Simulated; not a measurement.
# Nb2Co3Si: the cost of one run

Computed with an electronic-structure code (DFT PBE, scalar-relativistic, plane waves, PAW, unless a step's input says otherwise).

**1. The structure to begin with**

It takes space group P6_3/mmc (No. 194, hexagonal). Conventional cell: a = 4.832 Å, b = 4.832 Å, c = 7.513 Å, α = 90.00°, β = 90.00°, γ = 120.00°. Nb (site symmetry 3m) has 9 Co at 2.70 to 2.81 Å and 3 Si at 2.83 Å and 4 Nb at 2.85 to 2.93 Å in its first shell of neighbours. Co (site symmetry mm2) is surrounded by 2 Si at 2.35 Å and 4 Co at 2.37 to 2.46 Å and 6 Nb at 2.70 to 2.81 Å. Si (site symmetry -3m) has 6 Co at 2.35 Å and 6 Nb at 2.83 Å in its first shell of neighbours.

As a file:

```cif
data_structure
_symmetry_space_group_name_H-M 'P6_3/mmc'
_symmetry_Int_Tables_number 194
_cell_length_a 4.8319
_cell_length_b 4.8319
_cell_length_c 7.5129
_cell_angle_alpha 90.000
_cell_angle_beta 90.000
_cell_angle_gamma 120.000
_cell_volume 151.90
loop_
_atom_site_label
_atom_site_type_symbol
_atom_site_symmetry_multiplicity
_atom_site_Wyckoff_symbol
_atom_site_fract_x
_atom_site_fract_y
_atom_site_fract_z
_atom_site_occupancy
Nb1 Nb 4 f 0.66667 0.33333 0.93976 1
Co1 Co 6 h 0.16959 0.83041 0.75000 1
Si1 Si 2 a 0.00000 0.00000 0.50000 1
```

(A quick probe on a coarse mesh, which set the mesh and smearing, is not shown.)

**3. Full relaxation**

Contents of input.yaml:

```yaml
crystal:
  lattice:
    - [4.8318585528, 0.0, 0.0]
    - [-2.4159292764, 4.1845122543, 0.0]
    - [0.0, 0.0, 7.51294504]
  atoms:
    - { symbol: Nb, position: [0.66666667, 0.33333333, 0.93976477] }
    - { symbol: Nb, position: [0.33333333, 0.66666667, 0.43976477] }
    - { symbol: Nb, position: [0.66666667, 0.33333333, 0.56023523] }
    - { symbol: Nb, position: [0.33333333, 0.66666667, 0.06023523] }
    - { symbol: Co, position: [0.16959056, 0.83040944, 0.75] }
    - { symbol: Co, position: [0.66081888, 0.83040944, 0.75] }
    - { symbol: Co, position: [0.83040944, 0.16959056, 0.25] }
    - { symbol: Co, position: [0.16959056, 0.33918112, 0.75] }
    - { symbol: Co, position: [0.83040944, 0.66081888, 0.25] }
    - { symbol: Co, position: [0.33918112, 0.16959056, 0.25] }
    - { symbol: Si, position: [0.0, 0.0, 0.5] }
    - { symbol: Si, position: [0.0, 0.0, 0.0] }
basis:
  ecutwfc: 420
kpoints:
  mp_grid: { grid: [12, 12, 6] }
hamiltonian:
  xc: pbe
scf:
  occupations: { method: gaussian, width: 0.1 }
output:
  forces: true
  stress: true
  eigenvalues: true
relax:
  adjacent_minimum: "off"
  f_tol: 0.01
  max_steps: 80
  cell: { stress_tol: 0.05 }
```

Command:

```console
$ dft run input.yaml --threads 1 --pin off --max-ram 2560MiB --backend cpu --events-out ev --progress --plain --runs-dir out
```

What time and memory should one allow on 1 thread of Arm Neoverse V1, shared host?

About 6.5 min, with a peak of 1 GiB.
